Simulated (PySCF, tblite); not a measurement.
# C₄H₅BBrCl: geometry, infrared bands and NMR shifts

Aim: predict the infrared bands and NMR shifts of C₄H₅BBrCl (`CC=C=CB(Cl)Br`).

Computed with tblite 0.8.0 and PySCF 2.14.0, with density-fitted response routines of our own, on a single molecule in the gas phase. Atoms are numbered from 0 throughout.

### Step 1. Starting geometry

12 atoms, charge 0, multiplicity 1; geometry from: force field or distance geometry start.

Bonds of the start (Å): C0–C1 1.48, C1–C2 1.31, C2–C3 1.30, C3–B4 1.55, B4–Cl5 1.85, B4–Br6 2.00, C0–H7 1.12, C0–H8 1.13, C0–H9 1.10, C1–H10 1.05, C3–H11 1.05.

### Step 2. Optimising the geometry with GFN2-xTB

What the job is given:

```
{"job": {"kind": "relax", "xc": "GFN2-xTB", "basis": "xTB"}, "charge": 0, "multiplicity": 1}
C     -1.932700     0.079400     0.384100
C     -0.968000     0.653400    -0.577200
C      0.156800    -0.015100    -0.693900
C      1.267100    -0.671300    -0.813700
B      2.360500    -0.299100     0.227100
Cl     2.423600    -1.244100     1.818600
Br     2.852500     1.640700     0.326800
H     -2.117600    -1.007700     0.181600
H     -1.402100     0.092800     1.382500
H     -2.879900     0.644400     0.448500
H     -1.077000     1.532700    -1.149100
H      1.318000    -1.406800    -1.561400
```

Command:

```
$ OMP_NUM_THREADS=1 python probes_run.py task.json out
```

One launch serves the whole session: the jobs run in the order shown.

Output:

```text
step      E/eV     max force
  0    -570.03120    2.264
  1    -570.22159    3.457
  2    -570.38565    1.879
  3    -570.46978    0.754
  4    -570.51768    0.638
  5    -570.55043    0.423
  6    -570.57688    0.437
  7    -570.59650    0.411
  8    -570.61231    0.491
  9    -570.62371    0.360
 10    -570.63164    0.228
 11    -570.63731    0.215
 12    -570.64210    0.194
 13    -570.64606    0.177
 14    -570.64924    0.186
 15    -570.65255    0.180
 16    -570.65759    0.273
 17    -570.66532    0.359
 18    -570.67518    0.329
 19    -570.68487    0.251
 20    -570.69333    0.219
 21    -570.70182    0.255
 22    -570.71320    0.328
 23    -570.72873    0.450
 24    -570.74659    0.426
 25    -570.76575    0.502
 26    -570.78260    0.467
 27    -570.79168    0.507
 28    -570.80243    0.411
 29    -570.81319    0.252
 30    -570.82596    0.276
 31    -570.83058    0.221
 32    -570.83964    0.221
 33    -570.84628    0.256
 34    -570.85293    0.320
 35    -570.85894    0.301
 36    -570.86395    0.284
 37    -570.87058    0.212
 38    -570.87572    0.224
 39    -570.88226    0.158
 40    -570.88600    0.151
 41    -570.88915    0.185
 42    -570.89243    0.196
 43    -570.89669    0.184
 44    -570.90260    0.154
 45    -570.90783    0.165
 46    -570.91116    0.194
 47    -570.91516    0.199
 48    -570.91837    0.142
 49    -570.92078    0.123
 50    -570.92221    0.105
 51    -570.92381    0.103
 52    -570.92536    0.114
 53    -570.92733    0.126
 54    -570.92946    0.124
 55    -570.93148    0.106
 56    -570.93311    0.104
 57    -570.93484    0.104
 58    -570.93693    0.121
 59    -570.93869    0.110
 60    -570.93974    0.081
 61    -570.94090    0.085
 62    -570.94216    0.078
 63    -570.94336    0.069
 64    -570.94403    0.046
 65    -570.94426    0.033
 66    -570.94438    0.029
 67    -570.94456    0.033
 68    -570.94481    0.040
 69    -570.94511    0.041
 70    -570.94541    0.047
 71    -570.94569    0.052
 72    -570.94603    0.053
 73    -570.94645    0.050
 74    -570.94695    0.052
 75    -570.94750    0.058
 76    -570.94807    0.057
 77    -570.94872    0.063
 78    -570.94940    0.063
 79    -570.94990    0.049
 80    -570.95013    0.028
 81    -570.95022    0.024
 82    -570.95029    0.019
 83    -570.95036    0.023
 84    -570.95042    0.019
 85    -570.95046    0.019
 86    -570.95049    0.020
 87    -570.95053    0.021
 88    -570.95061    0.034
 89    -570.95077    0.048
 90    -570.95109    0.062
 91    -570.95172    0.089
 92    -570.95284    0.151
 93    -570.95488    0.208
 94    -570.95990    0.221
 95    -570.96722    0.276
 96    -570.91487    1.182
 97    -570.97214    0.123
 98    -570.97427    0.082
 99    -570.97576    0.339
100    -570.97827    0.111
101    -570.97958    0.112
102    -570.97268    0.652
103    -570.98478    0.051
104    -570.98698    0.046
105    -570.97021    0.792
106    -570.98881    0.039
107    -570.98998    0.040
108    -570.97216    0.720
109    -570.99116    0.036
110    -570.99197    0.038
111    -570.98360    0.549
112    -570.99303    0.036
113    -570.99367    0.037
114    -570.99288    0.265
115    -570.99463    0.044
116    -570.99496    0.053
117    -570.99533    0.106
118    -570.99557    0.058
119    -570.99579    0.014
120    -570.99589    0.022
121    -570.99593    0.011
122    -570.99594    0.010
123    -570.99596    0.013
124    -570.99598    0.014
125    -570.99600    0.012
126    -570.99601    0.011
127    -570.99603    0.013
128    -570.99606    0.017
129    -570.99609    0.014
130    -570.99611    0.009
```

Along the way: (not every step is listed) (the energy doesn't fall at every step)

```
step  energy from step 0 (eV)  largest force (eV/Å)
   0                   0.0000                2.2641
   1                  -0.1904                3.4575
   2                  -0.3545                1.8790
   3                  -0.4386                0.7541
   4                  -0.4865                0.6377
   5                  -0.5192                0.4227
   6                  -0.5457                0.4373
   7                  -0.5653                0.4112
   8                  -0.5811                0.4908
  19                  -0.6537                0.2508
  30                  -0.7948                0.2760
  41                  -0.8579                0.1849
  52                  -0.8942                0.1141
  63                  -0.9122                0.0685
  74                  -0.9158                0.0522
  85                  -0.9193                0.0194
  96                  -0.8837                1.1821
 107                  -0.9588                0.0396
 118                  -0.9644                0.0578
 125                  -0.9648                0.0120
 126                  -0.9648                0.0114
 127                  -0.9648                0.0135
 128                  -0.9649                0.0171
 129                  -0.9649                0.0140
 130                  -0.9649                0.0091
```

Close pairs (by a distance rule), those that changed most:

```
  bond  before (Å)  after (Å)  change (Å)
B4–Cl5       1.852      1.725      -0.127
B4–Br6       2.004      1.893      -0.111
 C0–H8       1.131      1.086      -0.044
C3–H11       1.050      1.085      +0.035
 C0–H7       1.121      1.089      -0.032
C1–H10       1.055      1.083      +0.028
 C1–C2       1.314      1.291      -0.023
 C0–C1       1.478      1.499      +0.021
```

The next job starts from the end point, and lists it.

### Step 3. Infrared spectrum with GFN2-xTB

What the job is given:

```
{"job": {"kind": "ir", "xc": "GFN2-xTB", "basis": "xTB"}, "charge": 0, "multiplicity": 1}
C     -2.119810     0.280223     0.361704
C     -1.016371     0.353659    -0.649622
C      0.112400    -0.266204    -0.558240
C      1.289821    -0.833130    -0.418441
B      2.467015    -0.146499     0.290767
Cl     3.997368    -0.930653     0.432006
Br     2.253172     1.581993     1.031175
H     -3.031738    -0.081807    -0.110608
H     -1.853250    -0.380968     1.181417
H     -2.312664     1.276136     0.757848
H     -1.208038     0.975503    -1.515063
H      1.423294    -1.828940    -0.828971
```

Output:

```text
mode    cm-1     km/mol
  1      43.0      0.24
  2      55.7      1.15
  3     125.0      0.21
  4     146.8      0.83
  5     187.0      2.92
  6     209.8      3.46
  7     242.1      2.58
  8     387.9      6.10
  9     425.7     28.95
 10     518.3      4.96
 11     539.4      4.99
 12     694.2     34.42
 13     774.7    126.46
 14     878.8     25.23
 15     920.7     27.14
 16    1027.6      4.99
 17    1037.8     56.35
 18    1077.8    120.55
 19    1148.9     10.00
 20    1218.2     26.67
 21    1388.4     63.08
 22    1391.7    121.18
 23    1470.5      5.70
 24    1477.7      3.27
 25    2047.2    371.10
 26    3008.9     20.37
 27    3011.6     21.80
 28    3022.0     19.84
 29    3029.6      1.64
 30    3056.9     19.87
```

The strongest bands and the atoms that carry them (share of the mass-weighted mode):

```
cm⁻¹  km/mol                                 atoms
 426    28.9                      B4 60 %, C3 11 %
 694    34.4  H10 46 %, H11 19 %, C1 11 %, C3 11 %
 775   126.5                               B4 80 %
1038    56.4   B4 21 %, H10 20 %, H8 14 %, H9 12 %
1078   120.5    B4 30 %, C1 19 %, C0 12 %, H8 11 %
1388    63.1    H7 24 %, H9 23 %, H8 17 %, C3 13 %
1392   121.2             C3 27 %, C1 26 %, C0 13 %
2047   371.1             C2 66 %, C1 21 %, C3 12 %
```

### Step 4. Nuclear shieldings: PBE0/pcSseg-1

Same as in step 3 but for these lines:

```diff
@@ -1,2 +1,2 @@
-{"job": {"kind": "ir", "xc": "GFN2-xTB", "basis": "xTB"}, "charge": 0, "multiplicity": 1}
+{"job": {"kind": "nmr", "xc": "PBE0", "basis": "pcSseg-1"}, "charge": 0, "multiplicity": 1}
 C     -2.119810     0.280223     0.361704
```

Level: GIAO PBE0/pcSseg-1 NMR shielding, non-relativistic, gas phase.

Output:

```text
coarse grid: 51912 points
cycle   1  E = -3213.6432573598  dE = -2.758e-01  |g| = 7.546e-01  |ddm| = 3.612e+00
cycle   2  E = -3213.6480353451  dE = -4.778e-03  |g| = 4.727e-01  |ddm| = 6.458e-01
cycle   3  E = -3213.6784126385  dE = -3.038e-02  |g| = 1.404e-01  |ddm| = 4.447e-01
cycle   4  E = -3213.6828198657  dE = -4.407e-03  |g| = 5.483e-02  |ddm| = 1.725e-01
cycle   5  E = -3213.6835760763  dE = -7.562e-04  |g| = 1.187e-02  |ddm| = 6.315e-02
cycle   6  E = -3213.6836136307  dE = -3.755e-05  |g| = 2.098e-03  |ddm| = 1.245e-02
cycle   7  E = -3213.6836145970  dE = -9.663e-07  |g| = 8.366e-04  |ddm| = 2.806e-03
final grid: 107720 points
cycle   8  E = -3213.6835941448  dE =  1.026e-07  |g| = 1.119e-03  |ddm| = 2.799e-03
cycle   9  E = -3213.6835938626  dE =  2.822e-07  |g| = 1.551e-03  |ddm| = 2.725e-03
cycle  10  E = -3213.6835944673  dE = -6.047e-07  |g| = 1.626e-04  |ddm| = 1.534e-03
cycle  11  E = -3213.6835944738  dE = -6.457e-09  |g| = 1.977e-05  |ddm| = 1.498e-04
cycle  12  E = -3213.6835944739  dE = -1.064e-10  |g| = 5.122e-06  |ddm| = 2.388e-05
converged SCF energy = -3213.6835944739

GIAO shielding tensors (ppm)
atom      isotropic    diamagn.    paramagn.     s11        s22        s33       span
  0 C      171.535     248.521     -76.987    163.756    167.683    183.164     19.408
  1 C       97.100     261.986    -164.886      5.547    123.246    162.505    156.958
  2 C      -50.167     261.782    -311.948    -93.389    -49.500     -7.610     85.779
  3 C       89.574     264.042    -174.468     18.908     97.631    152.182    133.274
  4 B       41.150     189.250    -148.100      8.590     28.868     85.993     77.403
  5 Cl     667.495    1145.629    -478.134    409.022    697.692    895.770    486.748
  6 Br    2196.346    3124.631    -928.285   1598.217   2434.149   2556.671    958.455
  7 H       29.840      28.325       1.515     25.280     27.249     36.991     11.711
  8 H       29.892      30.718      -0.826     26.043     29.371     34.262      8.219
  9 H       29.694      29.328       0.366     25.238     28.014     35.829     10.592
 10 H       26.132      31.032      -4.900     23.505     27.105     27.786      4.281
 11 H       25.859      30.399      -4.539     22.598     26.480     28.500      5.901
```

It took 49 s on 1 thread of Arm Neoverse V1, shared host; peak memory 0.76 GiB.

Shifts follow as δ = σ(reference) − σ, with reference shieldings (ppm) from runs at the same level and on the same kind of geometry: ¹H TMS 31.72, ¹³C TMS 186.9, ¹¹B BF3·OEt2 100.1, ³⁵Cl HCl 950, ⁷⁹Br HBr 2622. The references are single molecules in the gas phase. Atoms listed in one row are averaged.

```
     atoms                                              environment  σ (ppm)  δ (ppm)  δ scaled to CDCl3
        C2                              central carbon of an allene    -50.2    237.1              229.5
        C3                terminal carbon of a cumulated C=C=C unit     89.6     97.4               93.1
        C1                terminal carbon of a cumulated C=C=C unit     97.1     89.8               85.8
        C0                                    allylic methyl carbon    171.5     15.4               13.1
       H11  hydrogen on a terminal carbon of a cumulated C=C=C unit    25.86     5.86               5.63
       H10  hydrogen on a terminal carbon of a cumulated C=C=C unit    26.13     5.59               5.37
H7, H8, H9                     hydrogen on an allylic methyl carbon    29.81     1.91               1.90
        B4                                boron bonded to C, Br, Cl     41.2     58.9                  –
       Cl5                                     chlorine bonded to B      667      282                  –
       Br6                                      bromine bonded to B     2196      426                  –
```

The scaled column applies a straight-line fit of computed shieldings to shifts measured in CDCl3, with any fitted terms for Cl, Br or S neighbours (root-mean-square error 0.16 ppm for H, 1.9 ppm for C).

The run also stored atomic charges by several schemes (e):

```
atoms  Mulliken    IAO  Hirshfeld  ESP fit
   C0     -0.22  -0.41      -0.10    -0.31
   C1     -0.28  -0.19      -0.05     0.02
   C2      0.04   0.10       0.03    -0.23
   C3     -0.36  -0.35      -0.16     0.07
   B4      0.52   0.07       0.13     0.05
  Cl5     -0.18  -0.04      -0.06    -0.09
  Br6     -0.21  -0.01      -0.06    -0.07
```

Mayer bond orders: C0–C1 1.06, C1–C2 1.92, C2–C3 1.91, C3–B4 1.03, B4–Cl5 1.13, B4–Br6 1.13.

### Step 5. Summary of results

```
                                                              quantity                        value
                             strongest single infrared mode (GFN2-xTB)        2047 cm⁻¹, 371 km/mol
                                          zero-point energy (GFN2-xTB)                49.4 kcal/mol
                                ¹³C shifts against TMS (PBE0/pcSseg-1)  237.1, 97.4, 89.8, 15.4 ppm
¹H shifts against TMS (PBE0/pcSseg-1, means over atoms taken as alike)         5.86, 5.59, 1.91 ppm
                           ¹¹B shifts against BF3·OEt2 (PBE0/pcSseg-1)                     58.9 ppm
                               ³⁵Cl shifts against HCl (PBE0/pcSseg-1)                      282 ppm
                               ⁷⁹Br shifts against HBr (PBE0/pcSseg-1)                      426 ppm
```

What this shows: The optimisation took 130 steps and gained 0.965 eV; among the close pairs (by a distance rule), B4–Cl5 changed most, from 1.852 to 1.725 Å. No mode is imaginary among the 30: a minimum at this level. The strongest single mode, at 2047 cm⁻¹, moves mainly C2. Unscaled tight-binding wavenumbers are off by several per cent, some by more. Its intensities can rank the bands wrongly. C2 (central carbon of an allene) lies farthest downfield among carbon, at 237.1 ppm; the central sp carbon of an allene is among the most deshielded carbons of hydrocarbons. At PBE0/pcSseg-1: The widest tensor belongs to Br6: span 958 ppm, with a paramagnetic part of -928 ppm. Spin-orbit coupling is left out, which matters for shieldings and couplings at and beside the heavy atoms.
